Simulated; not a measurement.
# Si, Si63 defect cell: relaxing cell and atoms, single point and relaxing the atoms, part 3 of 4

Aim: for Si, Si63 defect cell, 4 runs in a chain (relaxing cell and atoms, single point and relaxing the atoms).

DFT PBE, scalar-relativistic, plane waves, PAW. Earlier steps stand in the parts before.

## Step 4: Relaxing the atoms: Si63 defect cell

It takes the final geometry of step 3: 1 atom is removed; 4 atoms are moved.

input.yaml

```yaml
crystal:
  lattice:
    - [10.9404338727, 0.0, 0.0]
    - [0.0, 10.9404338727, 0.0]
    - [0.0, 0.0, 10.9404338727]
  atoms:
    - { symbol: Si, position: [0.0, 0.25, 0.25] }
    - { symbol: Si, position: [0.0, 0.0, 0.5] }
    - { symbol: Si, position: [0.25, 0.0, 0.25] }
    - { symbol: Si, position: [0.5, 0.25, 0.25] }
    - { symbol: Si, position: [0.75, 0.5, 0.25] }
    - { symbol: Si, position: [0.0, 0.75, 0.25] }
    - { symbol: Si, position: [0.5, 0.0, 0.5] }
    - { symbol: Si, position: [0.75, 0.25, 0.5] }
    - { symbol: Si, position: [0.0, 0.5, 0.5] }
    - { symbol: Si, position: [0.75, 0.0, 0.75] }
    - { symbol: Si, position: [0.0, 0.25, 0.75] }
    - { symbol: Si, position: [0.0, 0.0, 0.0] }
    - { symbol: Si, position: [0.25, 0.5, 0.25] }
    - { symbol: Si, position: [0.5, 0.75, 0.25] }
    - { symbol: Si, position: [0.25, 0.25, 0.5] }
    - { symbol: Si, position: [0.5, 0.5, 0.5] }
    - { symbol: Si, position: [0.75, 0.75, 0.5] }
    - { symbol: Si, position: [0.25, 0.0, 0.75] }
    - { symbol: Si, position: [0.5, 0.25, 0.75] }
    - { symbol: Si, position: [0.75, 0.5, 0.75] }
    - { symbol: Si, position: [0.0, 0.75, 0.75] }
    - { symbol: Si, position: [0.5, 0.0, 0.0] }
    - { symbol: Si, position: [0.75, 0.25, 0.0] }
    - { symbol: Si, position: [0.0, 0.5, 0.0] }
    - { symbol: Si, position: [0.25, 0.75, 0.5] }
    - { symbol: Si, position: [0.25, 0.5, 0.75] }
    - { symbol: Si, position: [0.5, 0.75, 0.75] }
    - { symbol: Si, position: [0.25, 0.25, 0.0] }
    - { symbol: Si, position: [0.5, 0.5, 0.0] }
    - { symbol: Si, position: [0.75, 0.75, 0.0] }
    - { symbol: Si, position: [0.25, 0.75, 0.0] }
    - { symbol: Si, position: [0.6101102797, 0.1101102797, 0.1220220559] }
    - { symbol: Si, position: [0.875, 0.375, 0.125] }
    - { symbol: Si, position: [0.875, 0.125, 0.375] }
    - { symbol: Si, position: [0.125, 0.125, 0.125] }
    - { symbol: Si, position: [0.375, 0.375, 0.125] }
    - { symbol: Si, position: [0.625, 0.625, 0.125] }
    - { symbol: Si, position: [0.875, 0.875, 0.125] }
    - { symbol: Si, position: [0.375, 0.125, 0.375] }
    - { symbol: Si, position: [0.625, 0.375, 0.375] }
    - { symbol: Si, position: [0.875, 0.625, 0.375] }
    - { symbol: Si, position: [0.625, 0.125, 0.625] }
    - { symbol: Si, position: [0.875, 0.375, 0.625] }
    - { symbol: Si, position: [0.875, 0.125, 0.875] }
    - { symbol: Si, position: [0.125, 0.625, 0.125] }
    - { symbol: Si, position: [0.3898897203, 0.8898897203, 0.1220220559] }
    - { symbol: Si, position: [0.125, 0.375, 0.375] }
    - { symbol: Si, position: [0.375, 0.625, 0.375] }
    - { symbol: Si, position: [0.625, 0.875, 0.375] }
    - { symbol: Si, position: [0.125, 0.125, 0.625] }
    - { symbol: Si, position: [0.375, 0.375, 0.625] }
    - { symbol: Si, position: [0.625, 0.625, 0.625] }
    - { symbol: Si, position: [0.875, 0.875, 0.625] }
    - { symbol: Si, position: [0.3898897203, 0.1101102797, 0.8779779441] }
    - { symbol: Si, position: [0.625, 0.375, 0.875] }
    - { symbol: Si, position: [0.875, 0.625, 0.875] }
    - { symbol: Si, position: [0.125, 0.875, 0.375] }
    - { symbol: Si, position: [0.125, 0.625, 0.625] }
    - { symbol: Si, position: [0.375, 0.875, 0.625] }
    - { symbol: Si, position: [0.125, 0.375, 0.875] }
    - { symbol: Si, position: [0.375, 0.625, 0.875] }
    - { symbol: Si, position: [0.6101102797, 0.8898897203, 0.8779779441] }
    - { symbol: Si, position: [0.125, 0.875, 0.875] }
scf:
  occupations: { method: gaussian, width: 0.01 }
output:
  forces: true
  stress: false
  eigenvalues: true
hamiltonian:
  xc: pbe
kpoints:
  mp_grid: { grid: [1, 1, 1] }
relax:
  f_tol: 0.015
  adjacent_minimum: "off"
```

Launch:

```console
$ dft run input.yaml --threads 4 --pin off --max-ram 14336MiB --backend cpu --events-out ev --progress --plain --runs-dir out
```

Log:

```text
Warning: RAYON_NUM_THREADS=4 ignored (pool sized by the plan → 4); use --threads N
Engine: dft, x86_64-unknown-linux-gnu
Pseudopotentials: kind: paw
Pseudopotential: Si, paw, valence charge 4, recommended cutoff 420 eV (normal), Si.paw
Functional definition: PBE
  parameter kappa = 0.804
  parameter beta = 0.06672455060314922
  exchange = pbe_x(kappa = kappa, mu = beta*pi^2/3)
  correlation = pbe_c(beta = beta)
Crystal: 63 atoms, lattice volume = 1309.494 Å³
Basis set: ecut = 420 eV, 25677 PW (Γ), exchange–correlation on 150×150×150 points (8 copies of the dense FFT grid, shifted against one another)
Bands: 189, of which v1, the nominal top of the filled ones, is band 126 counted from 1 (125 counted from 0)
Symmetry: 1 space group operations
Space group: P1 (ITA 1), of the structure as read, at distance tolerance 1.1e-4 Å
k-points: 1
Non-local potential: Si, projectors of the file, l = 0: 2, l = 1: 2, l = 2: 2
PAW form: soft (Blöchl's): semilocal exchange-correlation on the pseudo side does not see the compensation charge
PAW one-centre angular grid: Si, 110 points (default); XC on 64 Gauss nodes
Initial density: superposition of atomic densities (neutral atoms: chi_scale 0, normalization atom), corrected by the library's trained network
Initial wavefunctions: pseudopotential atomic-orbital guess
Functional: x = pbe(κ = 0.804, μ = 0.2195149727645171), c = pbe(β = 0.06672455060314922)
SCF iter   1: F=—  HF=-40044.873316 eV  |F-HF|=—  |Δ(HF+E_count)|=         —  Δρ=4.12e-3  dr2=9.97e-1  ethr=1.77e-3  ⟨swp⟩=7.0  Hψ=950  notcnv=0  defer=21
preconditioner: auto → Resta (q_TF=auto, 2.073 Å⁻¹)  ε∞=5.4  [insulator: Δε(μ)=0.048 eV  Ē_g=7.746 eV  σ=0.010 eV  W_gap=1.00  n_scr=202 (ndim 8)  ℏωp=16.3 eV  f_vac=0.000  D(μ)=0.66/eV (n_scr^D=0)  ε∞_Penn≈5.4]
SCF iter   2: F=—  HF=-40044.775677 eV  |F-HF|=—  |Δ(HF+E_count)|=   9.76e-2  Δρ=4.86e-3  dr2=1.21e0  ethr=3.96e-4  ⟨swp⟩=3.0  Hψ=222  notcnv=0  defer=37
SCF iter   3: F=—  HF=-40044.770437 eV  |F-HF|=—  |Δ(HF+E_count)|=   5.24e-3  Δρ=3.30e-3  dr2=5.36e-1  ethr=3.96e-4  ⟨swp⟩=2.0  Hψ=135  notcnv=0  defer=37
SCF iter   4: F=—  HF=-40044.743715 eV  |F-HF|=—  |Δ(HF+E_count)|=   2.67e-2  Δρ=2.39e-3  dr2=2.87e-1  ethr=2.13e-4  ⟨swp⟩=1.0  Hψ=134  notcnv=0  defer=50
SCF iter   5: F=—  HF=-40044.739341 eV  |F-HF|=—  |Δ(HF+E_count)|=   4.37e-3  Δρ=2.82e-3  dr2=4.18e-1  ethr=1.14e-4  ⟨swp⟩=2.0  Hψ=135  notcnv=0  defer=55
SCF iter   6: F=—  HF=-40044.734973 eV  |F-HF|=—  |Δ(HF+E_count)|=   4.37e-3  Δρ=1.57e-3  dr2=1.28e-1  ethr=1.14e-4  ⟨swp⟩=1.0  Hψ=134  notcnv=0  defer=55
SCF iter   7: F=—  HF=-40044.734220 eV  |F-HF|=—  |Δ(HF+E_count)|=   7.53e-4  Δρ=9.72e-4  dr2=4.89e-2  ethr=5.08e-5  ⟨swp⟩=1.0  Hψ=134  notcnv=0  defer=55
SCF iter   8: F=—  HF=-40044.733792 eV  |F-HF|=—  |Δ(HF+E_count)|=   4.28e-4  Δρ=7.25e-4  dr2=2.71e-2  ethr=1.94e-5  ⟨swp⟩=1.0  Hψ=134  notcnv=0  defer=55
SCF iter   9: F=—  HF=-40044.733375 eV  |F-HF|=—  |Δ(HF+E_count)|=   4.17e-4  Δρ=1.93e-4  dr2=1.92e-3  ethr=1.08e-5  ⟨swp⟩=1.0  Hψ=134  notcnv=0  defer=55
SCF iter  10: F=—  HF=-40044.732639 eV  |F-HF|=—  |Δ(HF+E_count)|=   7.35e-4  Δρ=1.05e-4  dr2=5.94e-4  ethr=7.63e-7  ⟨swp⟩=1.0  Hψ=189  notcnv=0  defer=55
SCF iter  11: F=—  HF=-40044.732635 eV  |F-HF|=—  |Δ(HF+E_count)|=   4.34e-6  Δρ=6.98e-5  dr2=2.65e-4  ethr=2.36e-7  ⟨swp⟩=1.0  Hψ=134  notcnv=0  defer=55
SCF iter  12: F=—  HF=-40044.732632 eV  |F-HF|=—  |Δ(HF+E_count)|=   3.06e-6  Δρ=2.35e-5  dr2=3.06e-5  ethr=1.05e-7  ⟨swp⟩=1.0  Hψ=134  notcnv=0  defer=55
SCF iter  13: F=-40044.732631 eV  HF=-40044.732632 eV  |F-HF|=8.14e-7  |Δ(HF+E_count)|=   3.73e-7  Δρ=3.92e-6  dr2=9.39e-7  ethr=2.23e-9  ⟨swp⟩=25.0  Hψ=1281  notcnv=0
SCF 1 converged in 13 iterations: F = -40044.732631 eV  dr2 = 9.39e-7
relax step   1: F+E_penalty+E_count = -40044.73263088 eV  Δ(F+E_penalty+E_count) = +0.000e0 eV  max|allowed force component| = 2.426e0 eV/Å  Δτ_max = 0.0000 Å  (13 SCF iters, dr2 threshold 5.63e-6 eV, accepted)
[... from here on, the SCF cycles and remarks between the steps are left out, and one step in 2 is shown ...]
relax step   2: F+E_penalty+E_count = -40046.19741796 eV  Δ(F+E_penalty+E_count) = -1.465e0 eV  max|allowed force component| = 5.211e-1 eV/Å  Δτ_max = 0.1831 Å  (11 SCF iters, dr2 threshold 1.00e-4 eV, accepted)
relax step   4: F+E_penalty+E_count = -40046.30619076 eV  Δ(F+E_penalty+E_count) = -4.876e-3 eV  max|allowed force component| = 4.574e-2 eV/Å  Δτ_max = 0.0196 Å  (12 SCF iters, dr2 threshold 2.48e-7 eV, accepted)
relax step   6: F+E_penalty+E_count = -40046.32741350 eV  Δ(F+E_penalty+E_count) = -1.571e-2 eV  max|allowed force component| = 9.449e-2 eV/Å  Δτ_max = 0.0303 Å  (7 SCF iters, dr2 threshold 2.14e-6 eV, accepted)
relax step   8: F+E_penalty+E_count = -40046.37197940 eV  Δ(F+E_penalty+E_count) = -2.806e-2 eV  max|allowed force component| = 1.433e-1 eV/Å  Δτ_max = 0.1482 Å  (6 SCF iters, dr2 threshold 7.79e-6 eV, accepted)
relax step  10: F+E_penalty+E_count = -40046.37942880 eV  Δ(F+E_penalty+E_count) = +3.656e-3 eV  max|allowed force component| = 1.912e-1 eV/Å  Δτ_max = 0.0739 Å  (6 SCF iters, dr2 threshold 3.36e-6 eV, rejected (line search))
relax step  12: F+E_penalty+E_count = -40046.39147074 eV  Δ(F+E_penalty+E_count) = -3.846e-4 eV  max|allowed force component| = 1.292e-2 eV/Å  Δτ_max = 0.0283 Å  (7 SCF iters, accepted)
relax step  14: F+E_penalty+E_count = -40046.39191282 eV  Δ(F+E_penalty+E_count) = -2.015e-5 eV  max|allowed force component| = 2.768e-3 eV/Å  Δτ_max = 0.0015 Å  (6 SCF iters, accepted)
relax step  16: F+E_penalty+E_count = -40046.39196789 eV  Δ(F+E_penalty+E_count) = -3.067e-5 eV  max|allowed force component| = 4.007e-3 eV/Å  Δτ_max = 0.0019 Å  (6 SCF iters, accepted)
relax step  18: F+E_penalty+E_count = -40046.39206108 eV  Δ(F+E_penalty+E_count) = -5.291e-5 eV  max|allowed force component| = 5.290e-3 eV/Å  Δτ_max = 0.0025 Å  (6 SCF iters, accepted)
relax step  20: F+E_penalty+E_count = -40046.39550897 eV  Δ(F+E_penalty+E_count) = -2.739e-3 eV  max|allowed force component| = 1.215e-2 eV/Å  Δτ_max = 0.0445 Å  (6 SCF iters, accepted)
relax step  22: F+E_penalty+E_count = -40046.40080926 eV  Δ(F+E_penalty+E_count) = -4.115e-3 eV  max|allowed force component| = 4.881e-2 eV/Å  Δτ_max = 0.0726 Å  (6 SCF iters, dr2 threshold 5.12e-7 eV, accepted)
relax step  24: F+E_penalty+E_count = -40046.40906307 eV  Δ(F+E_penalty+E_count) = -8.254e-3 eV  max|allowed force component| = 3.101e-2 eV/Å  Δτ_max = 0.0798 Å  (6 SCF iters, accepted)
relax step  26: F+E_penalty+E_count = -40046.41713692 eV  Δ(F+E_penalty+E_count) = -3.109e-3 eV  max|allowed force component| = 6.051e-2 eV/Å  Δτ_max = 0.0639 Å  (6 SCF iters, dr2 threshold 8.01e-7 eV, accepted)
relax step  28: F+E_penalty+E_count = -40046.45609600 eV  Δ(F+E_penalty+E_count) = -2.167e-2 eV  max|allowed force component| = 1.634e-1 eV/Å  Δτ_max = 0.1950 Å  (5 SCF iters, dr2 threshold 2.16e-5 eV, accepted)
relax step  30: F+E_penalty+E_count = -40046.48739411 eV  Δ(F+E_penalty+E_count) = -3.130e-2 eV  max|allowed force component| = 8.118e-2 eV/Å  Δτ_max = 0.0903 Å  (7 SCF iters, accepted)
relax step  32: F+E_penalty+E_count = -40046.48198106 eV  Δ(F+E_penalty+E_count) = +1.026e-2 eV  max|allowed force component| = 1.585e-1 eV/Å  Δτ_max = 0.0198 Å  (6 SCF iters, dr2 threshold 2.11e-6 eV, rejected (line search))
relax step  33: F+E_penalty+E_count = -40046.49513479 eV  Δ(F+E_penalty+E_count) = -2.892e-3 eV  max|allowed force component| = 9.505e-3 eV/Å  Δτ_max = 0.0098 Å  (7 SCF iters, accepted)
SCF converged after 7 iterations
Free energy (F): -40046.495135 eV
Harris-Foulkes:  -40046.495135 eV  (|F-HF|=2.02e-8)
Internal energy: -40046.495135 eV  (E = F + TS)
E sigma→0 (E₀):  -40046.495135 eV
Fermi energy:    6.358381 eV
--- Per-component energies (eV) ---
  E_band       = 228.461178
  E_kinetic    = 2531.905661
  E_local      = -1947.829067  (includes V_loc(G=0)·N_el)
  E_nonlocal   = 1626.568051
  E_hartree    = 552.177522
  E_xc         = -3465.379808
  E_vxc        = -2930.027878  (∫ρ·V_xc dr)
  E_paw        = -32305.518742  (= ΣΔE_a)
  E_vpaw       = -156.512643  (= ΣTr[D̂ρ^β])
  E_aug_tail   = 0.000389  (compensation charges beyond the density's cutoff)
  E_ewald      = -7038.419140
  E_smearing   = -0.000000  (= −TS)
  E_closure    = -0.000000  (closes the sum)
  Σ components = -40046.495135   (vs F -40046.495135, Δ=0.00e0)
--- Forces (eV/Å), atoms counted from 1 ---
  atom   1  Si    -0.00204184    -0.00550907    -0.00051790
  atom   2  Si    -0.00454025     0.00636820    -0.00385815
  atom   3  Si    -0.00044086     0.00236786     0.00004165
  atom   4  Si     0.00192688    -0.00529877     0.00054492
  atom   5  Si     0.00003465    -0.00422211     0.00011223
  atom   6  Si     0.00220203    -0.00078725    -0.00333446
  atom   7  Si     0.00214730    -0.00844394    -0.00165968
  atom   8  Si    -0.00012465    -0.00608471    -0.00205094
  atom   9  Si    -0.00068411     0.00277626    -0.00109668
  atom  10  Si     0.00012670     0.00225960    -0.00032722
  atom  11  Si    -0.00113959    -0.00063460    -0.00138839
  atom  12  Si    -0.00229970    -0.00832456     0.00172913
  atom  13  Si    -0.00031562    -0.00098039    -0.00012767
  atom  14  Si    -0.00216247    -0.00085081     0.00357689
  atom  15  Si    -0.00122189     0.00009499    -0.00136109
  atom  16  Si     0.00002436    -0.00042688    -0.00018354
  atom  17  Si    -0.00341605    -0.00040330     0.00218301
  atom  18  Si    -0.00024560     0.00950536    -0.00022474
  atom  19  Si     0.00122362     0.00009168     0.00114334
  atom  20  Si    -0.00009846    -0.00057209    -0.00031621
  atom  21  Si    -0.00290395     0.00212505    -0.00338222
  atom  22  Si     0.00443800     0.00639665     0.00368207
  atom  23  Si     0.00030383    -0.00596753     0.00211760
  atom  24  Si     0.00049995    -0.00042742     0.00069520
  atom  25  Si    -0.00361813     0.00152588    -0.00297983
  atom  26  Si     0.00043725     0.00008359     0.00033141
  atom  27  Si     0.00332416     0.00187499     0.00321680
  atom  28  Si     0.00111519     0.00066875     0.00135265
  atom  29  Si     0.00051650     0.00273020     0.00084455
  atom  30  Si     0.00342595    -0.00038958    -0.00220555
  atom  31  Si     0.00351982     0.00154426     0.00333819
  atom  32  Si    -0.00157373    -0.00109488    -0.00073708
  atom  33  Si    -0.00085248     0.00278919     0.00033505
  atom  34  Si     0.00178028    -0.00152388     0.00118531
  atom  35  Si     0.00266362    -0.00100185     0.00139231
  atom  36  Si     0.00063083     0.00022176     0.00228022
  atom  37  Si     0.00476115     0.00280470     0.00452564
  atom  38  Si    -0.00270512     0.00656705     0.00349136
  atom  39  Si    -0.00234928    -0.00103456    -0.00165221
  atom  40  Si     0.00087916     0.00277989    -0.00040052
  atom  41  Si    -0.00486936     0.00275090    -0.00468664
  atom  42  Si     0.00145471    -0.00031947     0.00284152
  atom  43  Si    -0.00245994     0.00035075    -0.00043689
  atom  44  Si    -0.00169667    -0.00023252    -0.00263404
  atom  45  Si    -0.00163769     0.00074103    -0.00168989
  atom  46  Si     0.00131087     0.00335929    -0.00057732
  atom  47  Si    -0.00047616     0.00034408    -0.00224406
  atom  48  Si     0.00157098     0.00043009     0.00143921
  atom  49  Si     0.00274671     0.00668247    -0.00318023
  atom  50  Si     0.00267381    -0.00433223     0.00216861
  atom  51  Si    -0.00072699    -0.00433589     0.00037774
  atom  52  Si    -0.00130100     0.00053438    -0.00171770
  atom  53  Si     0.00061874     0.00276129    -0.00103457
  atom  54  Si    -0.00250093    -0.00531178    -0.00203770
  atom  55  Si     0.00263601     0.00026754     0.00067988
  atom  56  Si     0.00122243     0.00010809     0.00150300
  atom  57  Si    -0.00109672     0.00332908     0.00062509
  atom  58  Si     0.00157863    -0.00306689     0.00182341
  atom  59  Si     0.00109517    -0.00068137    -0.00120101
  atom  60  Si     0.00004399    -0.00433108    -0.00091271
  atom  61  Si    -0.00204903    -0.00280594    -0.00199752
  atom  62  Si    -0.00068219     0.00274130     0.00105028
  atom  63  Si    -0.00069492    -0.00058688     0.00152355
  max |Σ_I F_I| component: 7.92e-6 eV/Å
--- Band table (eV) ---
[... 1 line left out ...]
--- Relaxed structure (33 steps of the walk, 29 accepted, 0 SCFs on fresh bases) ---
  F+E_penalty+E_count = -40046.49513479 eV   max|allowed force component| = 9.505e-3 eV/Å
  atoms:
    - { symbol: Si, position: [-0.005355988626501559, 0.2508475060682357, 0.2493888256843561] }
    - { symbol: Si, position: [-0.010348262303721422, 0.0041600465146381365, 0.4896427396407758] }
    - { symbol: Si, position: [0.250006110899344, 0.0015837226696413494, 0.25000131157247957] }
    - { symbol: Si, position: [0.5053583558996115, 0.25084184827265066, 0.25060833269863764] }
    - { symbol: Si, position: [0.7500018562851197, 0.5022259231911036, 0.2500011170261667] }
    - { symbol: Si, position: [0.0049973741200882065, 0.7475817651770206, 0.25276418516858934] }
    - { symbol: Si, position: [0.497842976526628, 0.00915312349716262, 0.5021521189827776] }
    - { symbol: Si, position: [0.7493767467551958, 0.2508634954037066, 0.49464703689217615] }
    - { symbol: Si, position: [0.000127463995664512, 0.502542809774265, 0.5001271661769296] }
    - { symbol: Si, position: [0.7500018071374814, 0.0015869386710222872, 0.7500041963000598] }
    - { symbol: Si, position: [0.0009595307614835212, 0.25005216760623, 0.7489378504487131] }
    - { symbol: Si, position: [0.0021679280260698207, 0.009143922767736526, -0.002155941736902896] }
    - { symbol: Si, position: [0.25000253202661055, 0.49257498187785903, 0.25000583930433506] }
    - { symbol: Si, position: [0.49499547134229344, 0.7475808318334186, 0.24722030921846236] }
    - { symbol: Si, position: [0.24893249022760844, 0.2500437937623407, 0.5009623455914893] }
    - { symbol: Si, position: [0.49834132014312166, 0.5043912871883967, 0.5016593908065493] }
    - { symbol: Si, position: [0.7527759045016045, 0.7475699283301376, 0.5050100187388202] }
    - { symbol: Si, position: [0.2500037504115637, -0.004332221173232585, 0.7500029721570719] }
    - { symbol: Si, position: [0.4990491779526257, 0.2500450489547759, 0.7510603551876915] }
    - { symbol: Si, position: [0.7500023086151625, 0.4925713856592743, 0.7500108595713951] }
    - { symbol: Si, position: [-0.0014165467678671551, 0.7519902744158998, 0.748899904764483] }
    - { symbol: Si, position: [0.5103418987006528, 0.00415672387333897, 0.010350919769630556] }
    - { symbol: Si, position: [0.7506240251298619, 0.2508501604313977, 0.005353074421332448] }
    - { symbol: Si, position: [0.0016546138864965948, 0.5043870326483032, -0.0016653486692785639] }
    - { symbol: Si, position: [0.2489163292852846, 0.7519990913527523, 0.4985830451269635] }
    - { symbol: Si, position: [0.2500004148401062, 0.5013270245267165, 0.7499964495578842] }
    - { symbol: Si, position: [0.5014106478022023, 0.7519892295149473, 0.7510914079365791] }
    - { symbol: Si, position: [0.2510689988408124, 0.25004001596416464, -0.0009552443971495814] }
    - { symbol: Si, position: [0.49987933075603225, 0.5025373377505646, -0.00012275913040265065] }
    - { symbol: Si, position: [0.747219547825095, 0.7475797814472354, -0.005003915821402381] }
    - { symbol: Si, position: [0.2510813260442304, 0.7519870564625438, 0.001405561678841569] }
    - { symbol: Si, position: [0.6441456034395397, 0.12309611089858355, 0.14412735596181292] }
    - { symbol: Si, position: [0.8769659875808219, 0.38014150017891235, 0.1230411364853449] }
    - { symbol: Si, position: [0.8558518783999721, 0.12311017057989249, 0.3558647732704436] }
    - { symbol: Si, position: [0.12559387442732423, 0.12953698694624916, 0.12702455580749564] }
    - { symbol: Si, position: [0.378397401416091, 0.3722736319265598, 0.12209748140379982] }
    - { symbol: Si, position: [0.6248109395878563, 0.626969536756179, 0.12481160131881314] }
    - { symbol: Si, position: [0.9096504378064364, 0.8446703335212707, 0.09033355898330848] }
    - { symbol: Si, position: [0.3744084065217131, 0.12954326183988718, 0.3729811926662057] }
    - { symbol: Si, position: [0.623029875503606, 0.38014297526094704, 0.37695471270668135] }
    - { symbol: Si, position: [0.875194579387319, 0.6269719046237378, 0.3751894879052322] }
    - { symbol: Si, position: [0.6270233199023046, 0.12953438786356708, 0.625586095043101] }
    - { symbol: Si, position: [0.8779062948140841, 0.372278530870432, 0.6216051023261825] }
    - { symbol: Si, position: [0.8729911520382841, 0.12953298259845514, 0.874411434544052] }
    - { symbol: Si, position: [0.12897954419882698, 0.6236965596655296, 0.12526942348607545] }
    - { symbol: Si, position: [0.3771006442933938, 0.8787612185630956, 0.1241769071176281] }
    - { symbol: Si, position: [0.12160216186807192, 0.37227255762402045, 0.3779052455081273] }
    - { symbol: Si, position: [0.37102299822683027, 0.6237095764343871, 0.37472834316531894] }
    - { symbol: Si, position: [0.5902924699979943, 0.8446131628544292, 0.40971176277675636] }
    - { symbol: Si, position: [0.12257632317668823, 0.12427404341910742, 0.6225842368120519] }
    - { symbol: Si, position: [0.37512565013283733, 0.3757843925647814, 0.6248769808106787] }
    - { symbol: Si, position: [0.6252722600623098, 0.6236988795031174, 0.6289889449886044] }
    - { symbol: Si, position: [0.8758153508397016, 0.8787730845967878, 0.62288612769809] }
    - { symbol: Si, position: [0.3774240829394234, 0.12428522060488234, 0.8774148369473198] }
    - { symbol: Si, position: [0.6220976855501738, 0.37226937157180584, 0.8783996723470716] }
    - { symbol: Si, position: [0.8747315878085119, 0.6237112590764098, 0.8710187545239714] }
    - { symbol: Si, position: [0.12289061393016763, 0.8787647627566572, 0.3758101058375662] }
    - { symbol: Si, position: [0.12482489403206691, 0.6282396490114215, 0.6248123993631347] }
    - { symbol: Si, position: [0.3778419648723445, 0.8733458831783522, 0.6221623766298101] }
    - { symbol: Si, position: [0.12488688301042876, 0.37578544351936466, 0.8751254332922556] }
    - { symbol: Si, position: [0.3751850438191961, 0.6282302631265841, 0.8751848186937068] }
    - { symbol: Si, position: [0.6241785589087283, 0.8787710441432759, 0.8771077372111445] }
    - { symbol: Si, position: [0.12216209046699064, 0.873339279487069, 0.8778232797001604] }
```

Run time: 2 min. Hardware: 4 threads of Intel Xeon 6975P-C (Granite Rapids), shared host; peak memory 1.2 GiB.

Relaxation path:

```csv
step,E - E(step 1) (eV/cell),largest force component (eV/Å)
1,0.0000,2.4257
2,-1.4648,0.5211
3,-1.5687,0.0629
4,-1.5736,0.0457
5,-1.5791,0.0636
6,-1.5948,0.0945
7,-1.6113,0.0913
8,-1.6393,0.1433
9,-1.6505,0.0911
10,-1.6468,0.1912
11,-1.6585,0.0210
12,-1.6588,0.0129
13,-1.6593,0.0035
14,-1.6593,0.0028
15,-1.6593,0.0035
16,-1.6593,0.0040
17,-1.6594,0.0046
18,-1.6594,0.0053
19,-1.6601,0.0086
20,-1.6629,0.0122
21,-1.6641,0.0226
22,-1.6682,0.0488
23,-1.6647,0.1032
24,-1.6764,0.0310
25,-1.6814,0.0445
26,-1.6845,0.0605
27,-1.7018,0.1470
28,-1.7235,0.1634
29,-1.7177,0.3575
30,-1.7548,0.0812
31,-1.7596,0.0925
32,-1.7493,0.1585
33,-1.7625,0.0095
```

Step 1 is the start. Steps 10, 23, 29, 32 were tried and not accepted.

(Part 3 of 4 ends here.)
